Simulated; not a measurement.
# Alloy of GaN and ZnO (6 of 48 Ga sites, 6 of 48 N sites exchanged), 96 atoms, part 2 of 2

PAW.

### 3 r²SCAN on the final geometry

Contents of in.yaml:

```yaml
crystal:
  lattice:
    - [9.612110, 0.000000, 0.000000]
    - [0.000000, 11.087736, 0.000000]
    - [0.000000, 0.000000, 10.396791]
  atoms:
    - { symbol: Zn, position: [0.169588, 0.081508, 0.245932] }
    - { symbol: Zn, position: [0.494378, 0.084762, 0.228375] }
    - { symbol: Zn, position: [0.328447, 0.831593, 0.246146] }
    - { symbol: Zn, position: [0.331419, 0.166755, 0.004989] }
    - { symbol: Zn, position: [0.171605, 0.920202, 0.005488] }
    - { symbol: Zn, position: [0.493037, 0.919182, 0.008269] }
    - { symbol: Ga, position: [0.167016, 0.083725, 0.754710] }
    - { symbol: Ga, position: [0.000142, 0.332465, 0.246472] }
    - { symbol: Ga, position: [0.000581, 0.333697, 0.752900] }
    - { symbol: Ga, position: [0.498073, 0.093747, 0.758520] }
    - { symbol: Ga, position: [0.332544, 0.332740, 0.246333] }
    - { symbol: Ga, position: [0.331939, 0.333098, 0.753270] }
    - { symbol: Ga, position: [0.167401, 0.583494, 0.246420] }
    - { symbol: Ga, position: [0.166414, 0.580388, 0.753075] }
    - { symbol: Ga, position: [0.005451, 0.834528, 0.245710] }
    - { symbol: Ga, position: [0.011523, 0.828881, 0.758521] }
    - { symbol: Ga, position: [0.833915, 0.085188, 0.232116] }
    - { symbol: Ga, position: [0.834072, 0.094014, 0.758145] }
    - { symbol: Ga, position: [0.666684, 0.332873, 0.246156] }
    - { symbol: Ga, position: [0.666590, 0.336058, 0.753857] }
    - { symbol: Ga, position: [0.498054, 0.583612, 0.245686] }
    - { symbol: Ga, position: [0.489160, 0.577093, 0.756540] }
    - { symbol: Ga, position: [0.323955, 0.828058, 0.756330] }
    - { symbol: Ga, position: [0.834837, 0.583226, 0.247651] }
    - { symbol: Ga, position: [0.842708, 0.579307, 0.756028] }
    - { symbol: Ga, position: [0.664556, 0.834429, 0.226510] }
    - { symbol: Ga, position: [0.662769, 0.835971, 0.760809] }
    - { symbol: Ga, position: [0.009798, 0.171871, 0.501515] }
    - { symbol: Ga, position: [0.006756, 0.165940, 0.001944] }
    - { symbol: Ga, position: [0.325519, 0.171243, 0.498604] }
    - { symbol: Ga, position: [0.166521, 0.418135, 0.498674] }
    - { symbol: Ga, position: [0.168149, 0.416639, 0.000698] }
    - { symbol: Ga, position: [0.001596, 0.666379, 0.499332] }
    - { symbol: Ga, position: [0.000730, 0.668020, 0.001661] }
    - { symbol: Ga, position: [0.665334, 0.173578, 0.504188] }
    - { symbol: Ga, position: [0.663955, 0.165686, 0.001252] }
    - { symbol: Ga, position: [0.499046, 0.417018, 0.498941] }
    - { symbol: Ga, position: [0.498769, 0.415046, 0.001485] }
    - { symbol: Ga, position: [0.331412, 0.666429, 0.499360] }
    - { symbol: Ga, position: [0.332878, 0.668964, 0.001433] }
    - { symbol: Ga, position: [0.167197, 0.918477, 0.498581] }
    - { symbol: Ga, position: [0.833714, 0.416355, 0.499568] }
    - { symbol: Ga, position: [0.833913, 0.414660, 0.002257] }
    - { symbol: Ga, position: [0.666187, 0.659699, 0.495267] }
    - { symbol: Ga, position: [0.667693, 0.665473, 0.998753] }
    - { symbol: Ga, position: [0.491916, 0.915481, 0.487718] }
    - { symbol: Ga, position: [0.839949, 0.915281, 0.498014] }
    - { symbol: Ga, position: [0.837000, 0.916364, 0.998105] }
    - { symbol: N, position: [0.995099, 0.170250, 0.188449] }
    - { symbol: N, position: [0.996590, 0.166866, 0.686442] }
    - { symbol: N, position: [0.331477, 0.174100, 0.194831] }
    - { symbol: N, position: [0.334390, 0.166774, 0.685590] }
    - { symbol: N, position: [0.164197, 0.417628, 0.188994] }
    - { symbol: N, position: [0.165083, 0.415949, 0.686615] }
    - { symbol: N, position: [0.998486, 0.666058, 0.189770] }
    - { symbol: N, position: [0.998544, 0.667301, 0.687173] }
    - { symbol: N, position: [0.671419, 0.169907, 0.189058] }
    - { symbol: N, position: [0.668322, 0.166771, 0.687568] }
    - { symbol: N, position: [0.502496, 0.417710, 0.189613] }
    - { symbol: N, position: [0.502088, 0.417102, 0.686565] }
    - { symbol: N, position: [0.333473, 0.658266, 0.186223] }
    - { symbol: N, position: [0.333618, 0.664051, 0.687418] }
    - { symbol: N, position: [0.162058, 0.914010, 0.193043] }
    - { symbol: N, position: [0.165288, 0.916665, 0.687434] }
    - { symbol: N, position: [0.833080, 0.418727, 0.190119] }
    - { symbol: N, position: [0.832069, 0.418270, 0.687620] }
    - { symbol: N, position: [0.668569, 0.665424, 0.189256] }
    - { symbol: N, position: [0.502284, 0.913896, 0.204985] }
    - { symbol: N, position: [0.834323, 0.916113, 0.190507] }
    - { symbol: N, position: [0.165254, 0.083185, 0.446000] }
    - { symbol: N, position: [0.162585, 0.086646, 0.933763] }
    - { symbol: N, position: [0.998038, 0.334085, 0.437596] }
    - { symbol: N, position: [0.999222, 0.334522, 0.938598] }
    - { symbol: N, position: [0.505630, 0.084669, 0.935873] }
    - { symbol: N, position: [0.333919, 0.336123, 0.439094] }
    - { symbol: N, position: [0.333615, 0.342436, 0.935461] }
    - { symbol: N, position: [0.165612, 0.584064, 0.437563] }
    - { symbol: N, position: [0.164323, 0.583781, 0.938418] }
    - { symbol: N, position: [0.997293, 0.833357, 0.440846] }
    - { symbol: N, position: [0.994211, 0.829914, 0.936951] }
    - { symbol: N, position: [0.834114, 0.083178, 0.939898] }
    - { symbol: N, position: [0.666823, 0.333009, 0.437591] }
    - { symbol: N, position: [0.667685, 0.333798, 0.939177] }
    - { symbol: N, position: [0.500465, 0.585240, 0.438892] }
    - { symbol: N, position: [0.503254, 0.583017, 0.938505] }
    - { symbol: N, position: [0.331566, 0.831842, 0.449030] }
    - { symbol: N, position: [0.335957, 0.827791, 0.933914] }
    - { symbol: N, position: [0.832804, 0.584808, 0.440042] }
    - { symbol: N, position: [0.833315, 0.581120, 0.939051] }
    - { symbol: N, position: [0.672553, 0.830253, 0.938274] }
    - { symbol: O, position: [0.666883, 0.671369, 0.686284] }
    - { symbol: O, position: [0.506437, 0.915174, 0.682469] }
    - { symbol: O, position: [0.826808, 0.918441, 0.684970] }
    - { symbol: O, position: [0.503907, 0.082752, 0.457707] }
    - { symbol: O, position: [0.827980, 0.080210, 0.442689] }
    - { symbol: O, position: [0.668898, 0.834551, 0.454876] }
  symmetry: { detect: false }
kpoints:
  mp_grid: { grid: [1, 1, 1], shift: [0.25, 0.25, 0.25] }
hamiltonian:
  xc: r2scan
scf:
  occupations: { method: fermi_dirac, width: 0.01 }
output:
  forces: true
  eigenvalues: true
  populations: true
  eigenstates: { kpoints: [[0.25, 0.25, 0.25]], e_range: [-6.0, 6.0], localisation: true }
  write_density: true
  write_potential: true
  elf: true
  volumetric_format: npy
```

The run is started by

```console
> dft run in.yaml --threads 4 --pin off --max-ram 42750MiB --runs-dir r --events-out ev --progress --plain --backend cuda --devices 0, --max-vram 37GiB
```

Log (excerpt; [...] marks lines left out):

```text
Pseudopotentials: kind: paw
Functional definition: r2SCAN
[...]
Crystal: 96 atoms, lattice volume = 1108.054 Å³
Basis set: ecut = 500 eV, 28095 PW (Γ), exchange–correlation on 288×324×320 points (64 copies of the dense FFT grid, shifted against one another)
Bands: 528, of which v1, the nominal top of the filled ones, is band 432 counted from 1 (431 counted from 0)
Symmetry: 1 space group operations
k-points: 1
[...]
SCF iter   1: F=—  HF=-198768.032310 eV  |F-HF|=—  |Δ(HF+E_count)|=         —  Δρ=1.50e-2  dr2=1.59e0  dr2_τ=4.29e0  ethr=1.77e-3  ⟨swp⟩=6.0  Hψ=1984  notcnv=0
[...]
SCF iter  11: F=-198769.176511 eV  HF=-198769.176511 eV  |F-HF|=9.46e-9  |Δ(HF+E_count)|=   2.96e-8  Δρ=1.49e-6  dr2=2.25e-8  dr2_τ=2.42e-9  ethr=1.16e-11  ⟨swp⟩=18.0  Hψ=5386  notcnv=0
[...]
NSCF: frozen V_eff on 1 k-points
SCF converged after 11 iterations
Free energy (F): -198769.176511 eV
[...]
E sigma→0 (E₀):  -198769.176511 eV
Fermi energy:    10.875578 eV
[...]
--- Forces (eV/Å), atoms counted from 1 ---
  atom   1  Zn     0.03532300    -0.02391586    -0.03157579
  atom   2  Zn    -0.02476894     0.00022239     0.02630342
  atom   3  Zn    -0.01341660     0.03277580    -0.01683920
  atom   4  Zn    -0.01800829    -0.02134181     0.02170678
  atom   5  Zn     0.02078869     0.01615989     0.03265486
  atom   6  Zn    -0.03850124     0.00436301     0.03686358
  atom   7  Ga     0.01075813    -0.01005776     0.07595367
  atom   8  Ga     0.01915079    -0.02668342    -0.02167484
[...]
--- Band table (eV) ---
  k-point 0: bands = [... 420 lower levels ..., "8.7648", "8.8035", "9.0817", "9.2263", "9.2501", "9.3670", "9.4794", "9.5599", "9.6845", "9.8502", "10.0795", "10.1955", "11.5557", "12.4871", "12.6607", "12.9518", "13.2257", "13.3901", "13.6035", "13.6606", "13.8261", "13.8805", [...]
--- Löwdin populations: 96 sites ---
  site symbol       q [e]
     0     Zn     10.5154
     1     Zn     10.5415
[... 94 atoms left out ...]
  spilling = 0.003326 (of n_electrons = 864.000000)
```

Run time: 8.9 s. Hardware: 1 × NVIDIA H100 80GB HBM3 with 4 threads of AMD EPYC 7R13, shared host; peak host memory 3.3 GiB.

At the single k point (¼, ¼, ¼) the filled levels end at 10.195 eV and the empty ones begin at 11.556 eV, a spacing of 1.36 eV. This point lies off Γ, so the spacing can exceed the gap by much.

The states next to the gap (eigenstates.tsv), from the top filled level:

```csv
level (eV),spin,filling,atoms sharing it,main element,its share,largest atom
-0.51,both,2.00,9.5,N,0.68,N51 (0.26)
-0.35,both,2.00,10.2,N,0.68,N63 (0.26)
-0.12,both,2.00,15.3,N,0.68,N51 (0.18)
0.00,both,2.00,13.9,N,0.70,N63 (0.19)
1.36,both,0.00,49.3,N,0.41,–
```

The largest force by r²SCAN is 0.24 eV/Å, on N68: the geometry is not this level's minimum.

Density in a lattice plane of the grid's cell (edges 11.09 and 10.40 Å, at 0.492 of the third edge), which holds Zn and Ga and N and O.

Ten even steps from '0' (0.03 e/Å³) to '9' (42.06 e/Å³):
```
000000000000000000000000
000000000000000000000000
000000000000000000000000
005200000000015000000000
002000000000002000000000
000000000000000000000010
000000000000000000000000
000000000000000000000000
000000000191000000000181
001000000000000000000010
000000000000000000000000
000000000000000000000000
000000000000003000000000
017100000000005000000000
000000000000000000000000
000000000000000000000000
000000000000000000000010
000000000191000000000081
```
Columns run along the first of these edges and rows up along the second, over one cell in 24 and 18 even steps from the bottom left corner. Atoms in the plane (fractional): Zn at (0.08, 0.23), Zn at (0.92, 0.01), Ga at (0.09, 0.76), Ga at (0.58, 0.25), Ga at (0.58, 0.76), Ga at (0.42, 0.50), Ga at (0.42, 0.00), Ga at (0.92, 0.49), N at (0.42, 0.19), N at (0.42, 0.69), N at (0.91, 0.20), N at (0.08, 0.94), N at (0.59, 0.44), N at (0.58, 0.94), O at (0.92, 0.68), O at (0.08, 0.46).

ELF in the same plane.

Ten even steps from '0' (0.00) to '9' (0.82):
```
692982001212792971011111
699971001111699961001111
344321000000233320000000
110021013676200121001453
310121017979510111016999
612210017948822110017969
200000004898410000003797
145310001212123310001211
399950012010399961012000
596960011212791882012101
389830001111699961001111
111100000000133320001222
210121003676210120015898
400021017969510121028939
411111017949722210017979
211100004788410000003454
122110001212122210002101
299951012010399961012000
```
Columns run along the first of these edges and rows up along the second, over one cell in 24 and 18 even steps from the bottom left corner. Atoms in the plane (fractional): Zn at (0.08, 0.23), Zn at (0.92, 0.01), Ga at (0.09, 0.76), Ga at (0.58, 0.25), Ga at (0.58, 0.76), Ga at (0.42, 0.50), Ga at (0.42, 0.00), Ga at (0.92, 0.49), N at (0.42, 0.19), N at (0.42, 0.69), N at (0.91, 0.20), N at (0.08, 0.94), N at (0.59, 0.44), N at (0.58, 0.94), O at (0.92, 0.68), O at (0.08, 0.46).

Both are smooth fields of the valence electrons: close to the nuclei they are not physical.

The highest ELF values outside the cores: 0.87 in the shell around N, 0.6 Å from N; 0.87 on the N–Zn line, 0.7 Å from N; 0.86 in the shell around O, 0.6 Å from O.

### 4 Results

What follows sums up all 2 parts. Changes of volume or cell count from the first structure of part 1.

| level | time | top filled to lowest empty (eV) |
| --- | --- | --- |
| PBEsol, relaxation | 21 s (GPU) | 1.07 |
| r²SCAN | 8.9 s (GPU) | 1.36 |

| quantity | value |
| --- | --- |
| relaxation | 10 recorded steps, 6.65 eV gained |
| largest shift | 0.28 Å (Ga26) |
| relaxed cell | a = 9.612 Å, b = 11.088 Å, c = 10.397 Å, α = 90.00°, β = 90.00°, γ = 90.00° |
| mean bonds | Ga–N 1.938, Ga–O 2.024, N–Zn 2.003 Å |

**In words.** The relaxation lowers the energy by 6.65 eV; the largest shift is 0.28 Å (Ga26), while the volume changes by +1.1 %. Part of this undoes the random shake of the start. The mean lengths of the listed bonds run from Ga–N 1.94 Å to Ga–O 2.02 Å. With one k point the spacing samples only the states that fold onto it, so it can exceed the gap over the zone.
